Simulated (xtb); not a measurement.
# One shape, several levels: AlSiH3Cl2O ((Cl)2Al-O-SiH3)

We compute a comparison of 3 runs (GFN2-xTB, GFN0-xTB, GFN1-xTB) of AlSiH3Cl2O ((Cl)2Al-O-SiH3). 

Program for the calculation: xtb 6.7.1.

5 further runs of the same task are left out: 2 that didn't finish, 3 set aside as unsound or not needed.

### 1 Starting point

The species is AlSiH3Cl2O (8 atoms), meant as a singlet with charge 0. The shape comes from GFN2-xTB, which is rough for such elements, and wasn't checked as a minimum.

Bond lengths: Al1–Cl2 2.023 Å, Al1–Cl3 2.024 Å, Al1–O4 1.672 Å, O4–Si5 1.636 Å, Si5–H6 1.463 Å, Si5–H7 1.463 Å, Si5–H8 1.462 Å. Angles: Cl2–Al1–Cl3 125.6°, Cl2–Al1–O4 117.2°, Cl3–Al1–O4 117.2°, Al1–O4–Si5 179.6°, O4–Si5–H6 106.0°, O4–Si5–H7 106.4°, O4–Si5–H8 106.0°, H6–Si5–H7 112.4°, H6–Si5–H8 112.7°, H7–Si5–H8 112.6°.

### 2 Energy and forces at GFN2-xTB (run 1)

File start.xyz:

```xyz
8
AlCl2H3OSi
Al     0.21774000    -0.66842000    -1.63928000
Cl     0.84383000     0.59820000    -3.08703000
Cl    -0.18059000    -2.63725000    -1.88941000
O      0.01318000    -0.03619000    -0.10525000
Si    -0.18588000     0.57179000     1.39996000
H     -1.08694000     1.71571000     1.25662000
H     -0.76912000    -0.50100000     2.20533000
H      1.14778000     0.95716000     1.85907000
```

Started as:

```bash
xtb start.xyz --gfn 2 --json --grad --uhf 0 > start.out 2> xtb.err
```

Standard output:

```text
* xtb version 6.7.1
[...]
          :  # basis functions                  47          :
[...]
          :  # electrons                        30          :
[...]
          :  Hamiltonian                  GFN2-xTB          :
[...]
          :  net charge                          0          :
          :  unpaired electrons                  0          :
[...]
   *** convergence criteria satisfied after 14 iterations ***
[...]
         ::                     SUMMARY                     ::
         :::::::::::::::::::::::::::::::::::::::::::::::::::::
         :: total energy             -17.757259069165 Eh    ::
         :: gradient norm              0.000756426026 Eh/a0 ::
         :: HOMO-LUMO gap              4.092781697562 eV    ::
         ::.................................................::
         :: SCC energy               -17.836402444412 Eh    ::
         :: -> isotropic ES            0.079030787670 Eh    ::
         :: -> anisotropic ES          0.002255507420 Eh    ::
         :: -> anisotropic XC         -0.003936142792 Eh    ::
         :: -> dispersion             -0.006069784907 Eh    ::
         :: repulsion energy           0.079143375246 Eh    ::
         :: add. restraining           0.000000000000 Eh    ::
         :: total charge              -0.000000000000 e     ::
         :::::::::::::::::::::::::::::::::::::::::::::::::::::
[...]
        15        2.0000           -0.4220805             -11.4854 (HOMO)
        16                         -0.2716735              -7.3926 (LUMO)
[...]
     #   Z          covCN         q      C6AA      α(0)
     1  13          2.334     0.403   104.621    21.736
     2  17          0.769    -0.123   102.814    15.511
     3  17          0.769    -0.125   102.864    15.514
     4   8          1.504    -0.436    21.688     6.280
     5  14          3.586     0.524    97.718    18.999
     6   1          0.918    -0.082     4.967     3.486
     7   1          0.918    -0.080     4.916     3.468
     8   1          0.919    -0.082     4.972     3.488
[...]
     #   Z sym  total        # sym  WBO       # sym  WBO       # sym  WBO
 ---------------------------------------------------------------------------
     1  13      3.995 --     2      1.336     3      1.333     4      1.262
     2  17      1.482 --     1      1.336
     3  17      1.479 --     1      1.333
     4   8      2.420 --     1      1.262     5      0.991
     5  14      3.764 --     4      0.991     7      0.894     6      0.894
                             8      0.894
     6   1      0.993 --     5      0.894
     7   1      0.993 --     5      0.894
     8   1      0.993 --     5      0.894
 ---------------------------------------------------------------------------
[...]
molecular dipole:
                 x           y           z       tot (Debye)
 q only:       -0.076       0.231       0.571
   full:       -0.046       0.148       0.362       1.000
molecular quadrupole (traceless):
[...]
          | TOTAL ENERGY              -17.757259069165 Eh   |
          | GRADIENT NORM               0.000756426026 Eh/α |
          | HOMO-LUMO GAP               4.092781697562 eV   |
           -------------------------------------------------
[...]
```

Standard error:

```text
normal termination of xtb
```

Run time: 0.03 s. Hardware: 1 thread of Arm Neoverse V1, shared host.

### 3 Energy and gradient at GFN0-xTB (run 2)

File struc.tmol:

```
$coord
      0.411468966376     -1.263130736222     -3.097790241577  al
      1.594607595743      1.130434167751     -5.833641238503  cl
     -0.341265640846     -4.983680222169     -3.570467437129  cl
      0.024906590323     -0.068389188450     -0.198893674617  o
     -0.351262292045      1.080526500800      2.645540985431  si
     -2.054018913901      3.242222009282      2.374667642727  h
     -1.453426156972     -0.946752788438      4.167469714421  h
      2.168989851323      1.808770257447      3.513133146508  h
$end
```

Started as:

```bash
xtb struc.tmol --gfn0 --grad > xtb.out
```

Standard output:

```text
* xtb version 6.7.1
[...]
[WARNING] Please study the warnings concerning your input carefully
-1- prog_main_parseArguments: The use of '--gfn0' is discouraged, please use '--gfn 0' next time
########################################################################
[...]
          :  # basis functions                  50          :
[...]
          :  # electrons                        30          :
[...]
 Zeroth order Hamiltonian       ...        0 min,  0.001 sec ( 16.452%)
[...]
         ::                     SUMMARY                     ::
         :::::::::::::::::::::::::::::::::::::::::::::::::::::
         :: total energy             -16.747622086517 Eh    ::
         :: gradient norm              0.040061542963 Eh/a0 ::
         :: HOMO-LUMO gap              5.289214731415 eV    ::
         ::.................................................::
         :: H0 energy                -16.694564753272 Eh    ::
         :: repulsion energy           0.080111279520 Eh    ::
         :: electrostat energy        -0.130751877280 Eh    ::
         :: -> Gsolv                   0.000000000000 Eh    ::
         ::    -> Gsasa                0.000000000000 Eh    ::
         ::    -> Gshift               0.000000000000 Eh    ::
         :: dispersion energy         -0.002416735484 Eh    ::
         :: short-range corr.          0.000000000000 Eh    ::
         :: add. restraining           0.000000000000 Eh    ::
         :: total charge              -0.000000000000 e     ::
         :::::::::::::::::::::::::::::::::::::::::::::::::::::
[...]
        15        2.0000           -0.4368156             -11.8864 (HOMO)
        16                         -0.2424406              -6.5971 (LUMO)
[...]
     #   Z          covCN         q      C6AA      α(0)
     1  13          2.334     0.432   148.172    24.658
     2  17          0.769    -0.190   102.977    15.511
     3  17          0.769    -0.190   102.981    15.511
     4   8          1.504    -0.517    23.237     6.512
     5  14          3.586     0.606   134.742    21.532
     6   1          0.918    -0.047     4.012     3.133
     7   1          0.918    -0.047     4.010     3.132
     8   1          0.919    -0.047     4.022     3.137
[...]
     #   Z sym  total        # sym  WBO       # sym  WBO       # sym  WBO
 ---------------------------------------------------------------------------
     1  13      2.837 --     2      0.958     3      0.956     4      0.883
     2  17      1.029 --     1      0.958
     3  17      1.027 --     1      0.956
     4   8      2.220 --     5      1.237     1      0.883
     5  14      3.951 --     4      1.237     8      0.892     7      0.892
                             6      0.892
     6   1      0.913 --     5      0.892
     7   1      0.912 --     5      0.892
     8   1      0.913 --     5      0.892
 ---------------------------------------------------------------------------
[...]
          | TOTAL ENERGY              -16.747622086517 Eh   |
          | GRADIENT NORM               0.040061542963 Eh/α |
          | HOMO-LUMO GAP               5.289214731415 eV   |
           -------------------------------------------------
[...]
```

Standard error:

```text
normal termination of xtb
```

It took 0.026 s on 1 thread of Arm Neoverse V1, shared host.

### 4 Energy and forces at GFN1-xTB (run 3)

File input.xyz:

```xyz
8
AlCl2H3OSi
Al     0.21774000    -0.66842000    -1.63928000
Cl     0.84383000     0.59820000    -3.08703000
Cl    -0.18059000    -2.63725000    -1.88941000
O      0.01318000    -0.03619000    -0.10525000
Si    -0.18588000     0.57179000     1.39996000
H     -1.08694000     1.71571000     1.25662000
H     -0.76912000    -0.50100000     2.20533000
H      1.14778000     0.95716000     1.85907000
```

Started as:

```bash
xtb input.xyz --gfn 1 --grad --uhf 0 --json | tee out.txt
```

Standard output:

```text
* xtb version 6.7.1
[...]
          :  # basis functions                  50          :
[...]
          :  # electrons                        30          :
[...]
          :  Hamiltonian                  GFN1-xTB          :
[...]
          :  net charge                          0          :
          :  unpaired electrons                  0          :
[...]
   *** convergence criteria satisfied after 11 iterations ***
[...]
         ::                     SUMMARY                     ::
         :::::::::::::::::::::::::::::::::::::::::::::::::::::
         :: total energy             -18.268380285902 Eh    ::
         :: gradient norm              0.029531101549 Eh/a0 ::
         :: HOMO-LUMO gap              4.838900946642 eV    ::
         ::.................................................::
         :: SCC energy               -18.348206167519 Eh    ::
         :: -> electrostatic           0.041874010912 Eh    ::
         :: repulsion energy           0.083031026818 Eh    ::
         :: dispersion energy         -0.003205145201 Eh    ::
         :: halogen bond corr.         0.000000000000 Eh    ::
         :: add. restraining           0.000000000000 Eh    ::
         :: total charge              -0.000000000000 e     ::
         :::::::::::::::::::::::::::::::::::::::::::::::::::::
[...]
        15        2.0000           -0.4472256             -12.1696 (HOMO)
        16                         -0.2693992              -7.3307 (LUMO)
[...]
     #   Z sym  total        # sym  WBO       # sym  WBO       # sym  WBO
 ---------------------------------------------------------------------------
     1  13      3.816 --     2      1.341     3      1.339     4      0.967
                             5      0.112
     2  17      1.464 --     1      1.341
     3  17      1.462 --     1      1.339
     4   8      2.454 --     5      1.398     1      0.967
     5  14      4.304 --     4      1.398     7      0.924     6      0.923
                             8      0.922     1      0.112
     6   1      0.990 --     5      0.923
     7   1      0.990 --     5      0.924
     8   1      0.990 --     5      0.922
 ---------------------------------------------------------------------------
[...]
          | TOTAL ENERGY              -18.268380285902 Eh   |
          | GRADIENT NORM               0.029531101549 Eh/α |
          | HOMO-LUMO GAP               4.838900946642 eV   |
           -------------------------------------------------
[...]
```

Standard error:

```text
normal termination of xtb
```

Run time: 0.03 s. Hardware: 1 thread of Arm Neoverse V1, shared host.

### 5 All runs side by side

| run | level | energy (Eh) | dipole moment (D) | HOMO energy (eV) | LUMO energy (eV) | wall time |
| --- | --- | --- | --- | --- | --- | --- |
| 1 | GFN2-xTB | -17.757259 | 1.00 | -11.49 | -7.39 | 0.03 s |
| 2 | GFN0-xTB | -16.747622 | 0.30 | -11.89 | -6.60 | 0.026 s |
| 3 | GFN1-xTB | -18.268380 | 0.04 | -12.17 | -7.33 | 0.03 s |

### 6 Results

```
                       quantity         value
            run 3: total energy  -18.26838 Eh
           run 3: dipole moment        0.04 D
             run 3: HOMO energy     -12.17 eV
             run 3: LUMO energy      -7.33 eV
           run 3: HOMO–LUMO gap       4.84 eV
       run 3: dispersion energy  -8.42 kJ/mol
run 3: largest force on an atom    1.037 eV/Å
```

The dipole moment (its size) runs from 0.04 D (GFN1-xTB) to 1.00 D (GFN2-xTB). The HOMO–LUMO gap runs from 4.09 eV (GFN2-xTB) to 5.29 eV (GFN0-xTB). Force-field and semi-empirical energies have zeros of their own, so their totals don't compare. All runs together took 0.086 s, the longest 0.03 s.
